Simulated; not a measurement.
# OsSe3: a trial structure relaxed

The task: take a trial cell of OsSe3 to zero force and stress.

Method: DFT PBE, scalar-relativistic, plane waves, PAW.

## 1. The structure to begin with

It takes space group Im-3m (No. 229, cubic). The conventional cell has a = 5.876 Å, b = 5.876 Å, c = 5.876 Å, α = 90.00°, β = 90.00°, γ = 90.00°. Around Os (site symmetry m-3m) lie 6 Se at 2.94 Å. Around Se (site symmetry 4/mmm) lie 2 Os at 2.94 Å and 4 Se at 2.94 Å.

Coordinates:

```
CELL_PARAMETERS angstrom
-2.93784 2.93784 2.93784
2.93784 -2.93784 2.93784
2.93784 2.93784 -2.93784
ATOMIC_POSITIONS crystal
Os 0.00000 0.00000 0.00000
Se 0.00000 0.50000 0.50000
Se 0.50000 0.00000 0.50000
Se 0.50000 0.50000 0.00000
```

Recipe of the guess: species swapped into a database cell of Sb3Au (Im-3m, No. 229), with Se on the Sb sites and Os on the Au sites. Its size is a rough estimate.

## 2. The guess as it stands, on a coarse mesh

Contents of input.yaml:

```yaml
crystal:
  lattice:
    - [-2.93783584, 2.93783584, 2.93783584]
    - [2.93783584, -2.93783584, 2.93783584]
    - [2.93783584, 2.93783584, -2.93783584]
  atoms:
    - { symbol: Os, position: [0.0, 0.0, 0.0], spin: 1.0 }
    - { symbol: Se, position: [0.0, 0.5, 0.5] }
    - { symbol: Se, position: [0.5, 0.0, 0.5] }
    - { symbol: Se, position: [0.5, 0.5, 0.0] }
basis:
  ecutwfc: 420
kpoints:
  mp_grid: { grid: [4, 4, 4] }
hamiltonian:
  xc: pbe
scf:
  occupations: { method: gaussian, width: 0.1 }
  lower_state_search: "off"
output:
  forces: true
  stress: true
  eigenvalues: true
  populations: true
magnetization:
  spin_polarized: true
```

Launch:

```
dft run input.yaml --threads 1 --pin off --max-ram 2048MiB --backend cpu --events-out ev --progress --plain --runs-dir out
```

The log of the run, shortened:

```text
[...]
SCF converged after 19 iterations
Magnetization: 0.5946 μB (32.2973 up, 31.7027 down)
Absolute magnetization: 0.7516 μB (∫|ρ↑−ρ↓|, with the PAW one-centre terms)
Spin contamination: 0.0219 ħ² per cell (⟨S²⟩ above its minimum at these occupations)
Per-site moments (μB) at R_I (Å): [(0.5799553386955053, 1.2118572840000001), (-0.02048748623962421, 1.2118572840000001), (-0.02048748623962377, 1.2118572840000001), (-0.020487486239624108, 1.2118572840000001)]
Free energy (F): -27787.693685 eV
[...]
E sigma→0 (E₀):  -27787.684296 eV
Entropy (-TS):   -0.018779 eV (-4.695 meV/atom)
Fermi energy:    8.970783 eV
[...]
--- Forces (eV/Å), atoms counted from 1 ---
  atom   1  Os    -0.00000000     0.00000000     0.00000000
  atom   2  Se     0.00000000    -0.00000000     0.00000000
  atom   3  Se     0.00000000    -0.00000000     0.00000000
  atom   4  Se     0.00000000    -0.00000000     0.00000000
[...]
--- Stress (GPa, compression-positive) ---
      -16.436291      -0.000000      -0.000000
       -0.000000     -16.436291      -0.000000
       -0.000000       0.000000     -16.436291
  P = ⅓ Tr σ = -16.4363 GPa (-164.363 kbar)
--- Band table (eV; the first three rows and the last of 16) ---
[...]
--- Löwdin populations: 4 sites ---
  site symbol       q [e]    m [muB]
     0     Os     15.7556     0.6835
     1     Se     16.0224    -0.0293
     2     Se     16.0224    -0.0293
     3     Se     16.0224    -0.0293
  spilling = 0.002768 (of n_electrons = 64.000000)
```

It took 8.5 s on 1 thread of Arm Neoverse V1, shared host; peak memory 0.37 GiB.

By site:

| atom | moment in the atom's sphere (μB) | Löwdin electrons |
| --- | --- | --- |
| Os1 | 0.58 | 15.76 |
| Se2 | -0.02 | 16.02 |
| Se3 | -0.02 | 16.02 |
| Se4 | -0.02 | 16.02 |

The Löwdin counts miss 0.18 of the 64 electrons, which the atomic orbitals do not span, so they are no charges.

The probe gives pressure -16.4 GPa, largest force 0.00 eV/Å, gap on this mesh none (metal). A guess like this is first relaxed loosely on the coarse mesh.

## 3. A loose first relaxation

input.yaml: that of step 2 with these lines changed.

```diff
@@ -26 +26,6 @@
   spin_polarized: true
+relax:
+  adjacent_minimum: "off"
+  f_tol: 0.04
+  max_steps: 70
+  cell: { stress_tol: 0.4 }
```

Launch:

```
dft run input.yaml --threads 1 --pin off --max-ram 2048MiB --backend cpu --events-out ev --progress --plain --runs-dir out
```

The log of the run:

```text
Warning: RAYON_NUM_THREADS=1 ignored (pool sized by the plan → 1); use --threads N
Engine: dft, aarch64-unknown-linux-gnu
Pseudopotentials: kind: paw
Pseudopotential: Os, paw, valence charge 16, recommended cutoff 420 eV (normal), Os.paw
Pseudopotential: Se, paw, valence charge 16, recommended cutoff 420 eV (normal), Se.paw
Functional definition: PBE
  parameter kappa = 0.804
  parameter beta = 0.06672455060314922
  exchange = pbe_x(kappa = kappa, mu = beta*pi^2/3)
  correlation = pbe_c(beta = beta)
Crystal: 4 atoms, lattice volume = 101.424 Å³
Basis set: ecut = 420 eV, 1985 PW (Γ), exchange–correlation on 72×72×72 points (8 copies of the dense FFT grid, shifted against one another)
Bands: 39, of which v1, the nominal top of the filled ones, is band 32 counted from 1 (31 counted from 0)
Symmetry: 48 space group operations
Space group: Im-3m (ITA 229), of the structure as read, at distance tolerance 4.7e-5 Å
Magnetic group: BNS 229.140 (UNI 1642), of the structure as read, at distance tolerance 4.7e-5 Å
k-points: 8 of 64
Non-local potential: Os, projectors of the file, l = 0: 3, l = 1: 2, l = 2: 2, l = 3: 1
Non-local potential: Se, projectors of the file, l = 0: 2, l = 1: 2, l = 2: 3, l = 3: 1
PAW form: soft (Blöchl's): semilocal exchange-correlation on the pseudo side does not see the compensation charge
PAW one-centre angular grid: Os, 590 points (default); XC on 64 Gauss nodes
PAW one-centre angular grid: Se, 590 points (default); XC on 64 Gauss nodes
Initial density: superposition of atomic densities (chi_scale 0.1, normalization cell)
Starting moments: Σ|m| = 1 μB on 1 of 4 sites
Initial wavefunctions: pseudopotential atomic-orbital guess
Functional: x = pbe(κ = 0.804, μ = 0.2195149727645171), c = pbe(β = 0.06672455060314922)
SCF iter   1: F=—  HF=-27788.270555 eV  |F-HF|=—  |Δ(HF+E_count)|=         —  Δρ=3.29e-2 (↑2.02e-2 ↓3.29e-2)  dr2=4.89e0  dr2_m=1.76e-1  M=0.592 μB ∫|m|=0.668 μB  β_m=0.30  ethr=3.10e-3  ⟨swp⟩=5.4  Hψ=2072  notcnv=0
preconditioner: auto → Resta (q_TF=auto, 2.527 Å⁻¹)  ε∞=7.0  [insulator: Δε(μ)=0.111 eV  Ē_g=7.678 eV  σ=0.100 eV  W_gap=0.51  n_scr=18 (ndim 8)  ℏωp=18.8 eV  f_vac=0.009  D(μ)=3.22/eV (n_scr^D=18)  ε∞_Penn≈7.0]
spin=Collinear: Resta preconditioning applied to the charge; magnetization (m = ρ↑ − ρ↓) channel mixes plain (no charge-response kernel on spin).
SCF iter   2: F=—  HF=-27787.703886 eV  |F-HF|=—  |Δ(HF+E_count)|=   5.67e-1  Δρ=1.48e-2 (↑1.48e-2 ↓1.10e-2)  dr2=2.10e-1  dr2_m=7.41e-2  M=0.601 μB ∫|m|=0.714 μB  β_m=0.30  ethr=3.10e-3  ⟨swp⟩=2.0  Hψ=867  notcnv=0  defer=26
preconditioner: auto → Kerker (q_TF=auto, 2.527 Å⁻¹)  [metal: Δε(μ)=0.047 eV  Ē_g=7.715 eV  σ=0.100 eV  W_gap=0.25  n_scr=18 (ndim 8)  ℏωp=18.8 eV  f_vac=0.011  D(μ)=4.18/eV (n_scr^D=42)]
spin=Collinear: Kerker preconditioning applied to the charge; magnetization (m = ρ↑ − ρ↓) channel mixes plain (no charge-response kernel on spin).
SCF iter   3: F=—  HF=-27787.694665 eV  |F-HF|=—  |Δ(HF+E_count)|=   9.22e-3  Δρ=1.08e-2 (↑1.08e-2 ↓7.11e-3)  dr2=9.09e-2  dr2_m=3.71e-2  M=0.599 μB ∫|m|=0.727 μB  β_m=1.00  ethr=3.28e-4  ⟨swp⟩=1.0  Hψ=644  notcnv=0  defer=26
SCF iter   4: F=—  HF=-27787.692649 eV  |F-HF|=—  |Δ(HF+E_count)|=   2.02e-3  Δρ=1.62e-3 (↑9.84e-4 ↓1.62e-3)  dr2=4.81e-3  dr2_m=3.04e-4  M=0.594 μB ∫|m|=0.744 μB  β_m=1.00  ethr=1.42e-4  ⟨swp⟩=2.0  Hψ=933  notcnv=0  defer=26
SCF iter   5: F=—  HF=-27787.693105 eV  |F-HF|=—  |Δ(HF+E_count)|=   4.56e-4  Δρ=1.21e-3 (↑9.08e-4 ↓1.21e-3)  dr2=2.16e-3  dr2_m=4.99e-5  M=0.595 μB ∫|m|=0.759 μB  β_m=1.00  ethr=7.52e-6  ⟨swp⟩=2.1  Hψ=764  notcnv=0  defer=26
SCF iter   6: F=—  HF=-27787.693997 eV  |F-HF|=—  |Δ(HF+E_count)|=   8.92e-4  Δρ=7.09e-4 (↑6.13e-4 ↓7.09e-4)  dr2=3.63e-3  dr2_m=6.83e-6  M=0.595 μB ∫|m|=0.754 μB  β_m=0.30  ethr=3.38e-6  ⟨swp⟩=2.4  Hψ=950  notcnv=0  defer=26
SCF iter   7: F=—  HF=-27787.693633 eV  |F-HF|=—  |Δ(HF+E_count)|=   3.65e-4  Δρ=2.83e-4 (↑2.14e-4 ↓2.83e-4)  dr2=3.64e-4  dr2_m=2.76e-6  M=0.595 μB ∫|m|=0.762 μB  β_m=1.00  ethr=3.38e-6  ⟨swp⟩=2.0  Hψ=691  notcnv=0  defer=26
SCF iter   8: F=—  HF=-27787.693666 eV  |F-HF|=—  |Δ(HF+E_count)|=   3.30e-5  Δρ=1.22e-4 (↑6.30e-5 ↓1.22e-4)  dr2=9.05e-5  dr2_m=1.24e-6  M=0.595 μB ∫|m|=0.759 μB  β_m=0.30  ethr=5.69e-7  ⟨swp⟩=2.9  Hψ=1122  notcnv=0  defer=26
SCF iter   9: F=—  HF=-27787.693675 eV  |F-HF|=—  |Δ(HF+E_count)|=   9.51e-6  Δρ=5.45e-5 (↑5.45e-5 ↓2.94e-5)  dr2=7.31e-6  dr2_m=5.36e-7  M=0.595 μB ∫|m|=0.760 μB  β_m=0.30  ethr=1.41e-7  ⟨swp⟩=2.0  Hψ=684  notcnv=0  defer=26
SCF iter  10: F=—  HF=-27787.693678 eV  |F-HF|=—  |Δ(HF+E_count)|=   2.24e-6  Δρ=3.64e-5 (↑3.64e-5 ↓3.49e-5)  dr2=9.80e-7  dr2_m=8.31e-7  M=0.595 μB ∫|m|=0.759 μB  β_m=0.30  ethr=1.14e-8  ⟨swp⟩=2.0  Hψ=1080  notcnv=0  defer=26
SCF iter  11: F=—  HF=-27787.693682 eV  |F-HF|=—  |Δ(HF+E_count)|=   4.07e-6  Δρ=3.85e-5 (↑2.72e-5 ↓3.85e-5)  dr2=7.35e-7  dr2_m=8.83e-7  M=0.595 μB ∫|m|=0.758 μB  β_m=0.30  ethr=1.53e-9  ⟨swp⟩=2.0  Hψ=1108  notcnv=0  defer=26
SCF iter  12: F=—  HF=-27787.693683 eV  |F-HF|=—  |Δ(HF+E_count)|=   9.41e-7  Δρ=3.06e-5 (↑2.65e-5 ↓3.06e-5)  dr2=5.72e-8  dr2_m=7.36e-7  M=0.595 μB ∫|m|=0.757 μB  β_m=0.30  ethr=1.15e-9  ⟨swp⟩=2.2  Hψ=1095  notcnv=0  defer=26
SCF iter  13: F=—  HF=-27787.693684 eV  |F-HF|=—  |Δ(HF+E_count)|=   1.07e-6  Δρ=2.64e-5 (↑2.64e-5 ↓2.38e-5)  dr2=2.95e-8  dr2_m=5.86e-7  M=0.595 μB ∫|m|=0.757 μB  β_m=0.30  ethr=8.94e-11  ⟨swp⟩=2.0  Hψ=1123  notcnv=0  defer=26
SCF iter  14: F=—  HF=-27787.693684 eV  |F-HF|=—  |Δ(HF+E_count)|=   6.36e-7  Δρ=2.30e-5 (↑2.24e-5 ↓2.30e-5)  dr2=1.66e-9  dr2_m=4.77e-7  M=0.595 μB ∫|m|=0.757 μB  β_m=0.30  ethr=4.61e-11  ⟨swp⟩=2.0  Hψ=1117  notcnv=0  defer=26
SCF iter  15: F=—  HF=-27787.693685 eV  |F-HF|=—  |Δ(HF+E_count)|=   4.02e-7  Δρ=2.00e-5 (↑1.97e-5 ↓2.00e-5)  dr2=6.19e-10  dr2_m=3.66e-7  M=0.595 μB ∫|m|=0.756 μB  β_m=0.30  ethr=2.59e-12  ⟨swp⟩=8.1  Hψ=2126  notcnv=0
Mixer restart at iter 15: flushing history
spin-set hold released at iteration 15 (site moments contracting): the magnetisation degrees of freedom join the quasi-Newton model from the next iteration; the mixer history was flushed
SCF iter  16: F=—  HF=-27787.693685 eV  |F-HF|=—  |Δ(HF+E_count)|=   2.58e-7  Δρ=1.79e-5 (↑1.67e-5 ↓1.79e-5)  dr2=5.88e-9  dr2_m=2.78e-7  M=0.595 μB ∫|m|=0.756 μB  β_m=0.65  ethr=1.00e-12  ⟨swp⟩=3.0  Hψ=1733  notcnv=0
iter 17 did not close the SCF: its close was put off for a magnetic moment that had not settled (scf_convergence_deferred on its scf_iter line)
SCF iter  17: F=-27787.693685 eV  HF=-27787.693685 eV  |F-HF|=1.01e-8  |Δ(HF+E_count)|=   4.73e-7  Δρ=7.25e-6 (↑7.25e-6 ↓5.04e-6)  dr2=1.30e-8  dr2_m=3.38e-8  M=0.595 μB ∫|m|=0.755 μB  β_m=0.82  ethr=1.00e-12  ⟨swp⟩=4.0  Hψ=1836  notcnv=0
iter 18 did not close the SCF: its close was put off for a magnetic moment that had not settled (scf_convergence_deferred on its scf_iter line)
SCF iter  18: F=-27787.693685 eV  HF=-27787.693685 eV  |F-HF|=4.92e-8  |Δ(HF+E_count)|=   3.37e-8  Δρ=5.62e-6 (↑1.20e-6 ↓5.62e-6)  dr2=5.98e-8  dr2_m=1.04e-8  M=0.595 μB ∫|m|=0.755 μB  β_m=0.91  ethr=1.00e-12  ⟨swp⟩=1.0  Hψ=1888  notcnv=0
SCF iter  19: F=-27787.693685 eV  HF=-27787.693685 eV  |F-HF|=1.46e-11  |Δ(HF+E_count)|=   4.22e-9  Δρ=3.36e-7 (↑3.36e-7 ↓3.02e-7)  dr2=1.51e-10  dr2_m=7.24e-11  M=0.595 μB ∫|m|=0.755 μB  ethr=1.00e-12  ⟨swp⟩=1.0  Hψ=1874  notcnv=0
SCF 1 converged in 19 iterations: F = -27787.693685 eV  dr2 = 1.51e-10
relax step   1: F+E_penalty+E_count = -27787.69368546 eV  Δ(F+E_penalty+E_count) = +0.000e0 eV  max|allowed force component| = 6.152e-30 eV/Å  Δτ_max = 0.0000 Å  P = -16.436 GPa  Ω = 101.424 Å³  (19 SCF iters, dr2 threshold 1.00e-7 eV, accepted)
[... 23 lines left out ...]
relax step   2: F+E_penalty+E_count = -27789.01139344 eV  Δ(F+E_penalty+E_count) = -1.318e0 eV  max|allowed force component| = 6.341e-30 eV/Å  Δτ_max = 0.0000 Å  P = -12.532 GPa  Ω = 87.302 Å³  energy of the carried Pulay correction = +1.182e-3 eV  (10 SCF iters, dr2 threshold 4.00e-7 eV, accepted)
[... 21 lines left out ...]
relax step   3: F+E_penalty+E_count = -27789.63841578 eV  Δ(F+E_penalty+E_count) = -6.270e-1 eV  max|allowed force component| = 2.630e-29 eV/Å  Δτ_max = 0.0000 Å  P = -1.119 GPa  Ω = 74.556 Å³  energy of the carried Pulay correction = +2.413e-3 eV  (12 SCF iters, dr2 threshold 4.00e-7 eV, accepted)
[... 20 lines left out ...]
relax step   4: F+E_penalty+E_count = -27789.64064423 eV  Δ(F+E_penalty+E_count) = -2.228e-3 eV  max|allowed force component| = 3.773e-29 eV/Å  Δτ_max = 0.0000 Å  P = +0.496 GPa  Ω = 73.505 Å³  energy of the carried Pulay correction = +2.523e-3 eV  (11 SCF iters, dr2 threshold 4.00e-7 eV, accepted)
[... 21 lines left out ...]
relax step   5: F+E_penalty+E_count = -27789.64109556 eV  Δ(F+E_penalty+E_count) = -4.513e-4 eV  max|allowed force component| = 3.542e-30 eV/Å  Δτ_max = 0.0000 Å  P = +0.004 GPa  Ω = 73.816 Å³  energy of the carried Pulay correction = +2.490e-3 eV  (10 SCF iters, dr2 threshold 4.00e-7 eV, accepted)
[... 19 lines left out ...]
relax step   6: F+E_penalty+E_count = -27789.63738914 eV  Δ(F+E_penalty+E_count) = +3.706e-3 eV  max|allowed force component| = 1.237e-29 eV/Å  Δτ_max = 0.0000 Å  P = +0.011 GPa  Ω = 73.816 Å³  stress off target by 1.13e-2 GPa  SCF on the basis re-selected at this cell (its energy is not comparable with the rows above)  (9 SCF iters)
basis re-selected at this cell: Δ(F+E_penalty+E_count) = +3.706e-3 eV, ΔP = +0.007 GPa vs the last step (what re-selecting the basis moved, of the pressure what is left beyond the Pulay correction that the steps carried, after the strain that the cell walked since its last selection, with what the two solves' SCF thresholds leave and, on support functions, any second-order correction that the steps lacked; it is no measure of the basis error at this ecutwfc). The dense FFT grid was sized anew with the basis: this SCF ran on 32×32×32 points, the steps before it on 36×36×36, so part of this shift can come from that change (see relax.cell in the input reference). This SCF's stress stands 1.13e-2 GPa from its target on what of the cell is left free (relax.cell.stress_tol is 4.00e-1 GPa) and its largest allowed force component is 1.24e-29 eV/Å (relax.f_tol is 4.00e-2 eV/Å): within both
SCF converged after 9 iterations
Magnetization: 0.1371 μB (32.0685 up, 31.9315 down)
Absolute magnetization: 0.1393 μB (∫|ρ↑−ρ↓|, with the PAW one-centre terms)
Spin contamination: 0.0002 ħ² per cell (⟨S²⟩ above its minimum at these occupations)
Per-site moments (μB) at R_I (Å): [(0.09521248750051331, 1.090068879730409), (0.004845293408921582, 1.090068879730409), (0.004845293408921699, 1.090068879730409), (0.00484529340892159, 1.090068879730409)]
Free energy (F): -27789.637389 eV
Harris-Foulkes:  -27789.637389 eV  (|F-HF|=0.00e0)
Internal energy: -27789.617909 eV  (E = F + TS)
E sigma→0 (E₀):  -27789.627649 eV
Entropy (-TS):   -0.019480 eV (-4.870 meV/atom)
Fermi energy:    14.479032 eV
--- Per-component energies (eV) ---
  E_band       = -1130.001045
  E_kinetic    = 922.561197
  E_local      = -7238.239132  (includes V_loc(G=0)·N_el)
  E_nonlocal   = -1782.754744
  E_hartree    = 3554.602614
  E_xc         = -578.997862
  E_vxc        = -578.387545  (∫ρ·V_xc dr)
  E_paw        = -14750.954713  (= ΣΔE_a)
  E_vpaw       = 437.615857  (= ΣTr[D̂ρ^β])
  E_aug_tail   = -0.001879  (compensation charges beyond the density's cutoff)
  E_ewald      = -7915.833390
  E_smearing   = -0.019480  (= −TS)
  E_closure    = 0.000000  (closes the sum)
  Σ components = -27789.637389   (vs F -27789.637389, Δ=0.00e0)
--- Forces (eV/Å), atoms counted from 1 ---
  atom   1  Os    -0.00000000     0.00000000    -0.00000000
  atom   2  Se    -0.00000000    -0.00000000    -0.00000000
  atom   3  Se     0.00000000     0.00000000     0.00000000
  atom   4  Se     0.00000000     0.00000000    -0.00000000
  max |Σ_I F_I| component: 1.15e-29 eV/Å
--- Stress (GPa, compression-positive) ---
        0.011311      -0.000000       0.000000
        0.000000       0.011311      -0.000000
       -0.000000       0.000000       0.011311
  P = ⅓ Tr σ = 0.0113 GPa (0.113 kbar)
--- Band table (eV; the first three rows and the last of 16) ---
  k-point 0 ↑: bands = ["-70.5297", "-34.5308", "-34.5308", "-34.5098", "-34.5098", "-34.5098", "-34.4694", "-34.4351", "-34.4351", "-34.4351", "-34.4341", "-34.4341", "-34.4341", "-34.4280", "-34.4064", "-34.4064", "-30.0438", "-30.0438", "-30.0438", "-2.5149", "2.2564", "2.2564", "8.2712", "8.2712", "8.2712", "11.1423", "11.1423", "11.1423", "12.4327", "12.4327", "12.4327", "14.0002", "14.0002", "14.9993", "17.9665", "17.9665", "17.9665", "20.4801", "20.4801"]
[... 3 lines left out ...]
--- Relaxed structure (5 steps of the walk, 5 accepted, 1 SCFs on fresh bases) ---
  F+E_penalty+E_count = -27789.63738914 eV   max|allowed force component| = 1.237e-29 eV/Å   (the final SCF, on the basis selected at the relaxed cell)
  cell:  # Å, volume = 73.8159 Å³
    - [-2.6425912235888704, 2.6425912235888704, 2.6425912235888704]
    - [2.6425912235888704, -2.6425912235888704, 2.6425912235888704]
    - [2.6425912235888704, 2.6425912235888704, -2.6425912235888704]
  atoms:
    - { symbol: Os, position: [3.414379044077129e-36, -2.1339869025661836e-35, -1.6559738363973622e-35] }
    - { symbol: Se, position: [6.710084685864597e-34, 0.5, 0.5] }
    - { symbol: Se, position: [0.5, 5.054272006677523e-34, 0.5] }
    - { symbol: Se, position: [0.5, 0.5, 1.5530600138116727e-34] }
--- Löwdin populations: 4 sites ---
  site symbol       q [e]    m [muB]
     0     Os     15.9366     0.1194
     1     Se     15.9151     0.0052
     2     Se     15.9151     0.0052
     3     Se     15.9151     0.0052
  spilling = 0.004971 (of n_electrons = 64.000000)
```

It took 38 s on 1 thread of Arm Neoverse V1, shared host; peak memory 0.39 GiB.

Step by step:

```
step  energy from step 1 (eV/cell)  largest force component (eV/Å)  pressure (GPa)  volume (Å³)
   1                        0.0000                          0.0000          -16.44       101.42
   2                       -1.3177                          0.0000          -12.53        87.30
   3                       -1.9447                          0.0000           -1.12        74.56
   4                       -1.9470                          0.0000            0.50        73.50
   5                       -1.9474                          0.0000            0.00        73.82
   6                       -1.9437                          0.0000            0.01        73.82
```

Step 1 is the start. Step 6 repeats the geometry before it on a plane-wave basis chosen anew for that cell, so its energy need not be comparable with the rows above.

Lengths and angles in the start's conventional setting:

|  | before | after | change |
| --- | --- | --- | --- |
| a (Å) | 5.876 | 5.285 | -10.0 % |
| b (Å) | 5.876 | 5.285 | -10.0 % |
| c (Å) | 5.876 | 5.285 | -10.0 % |
| volume (Å³/atom) | 25.36 | 18.45 | -27.2 % |
| shortest distance (Å) | 2.938 | 2.643 | -10.0 % |
| space group (0.01 Å) | Im-3m | Im-3m | same |

Forces and stress were held to the start's 48 operations: a distortion of lower symmetry was not tested.

Per atom:

| atom | moment in the atom's sphere (μB) | Löwdin electrons |
| --- | --- | --- |
| Os1 | 0.10 | 15.94 |
| Se2 | 0.00 | 15.92 |
| Se3 | 0.00 | 15.92 |
| Se4 | 0.00 | 15.92 |

The Löwdin counts miss 0.32 of the 64 electrons, which the atomic orbitals do not span, so they are no charges.

(Continued in part 2 of 2.)
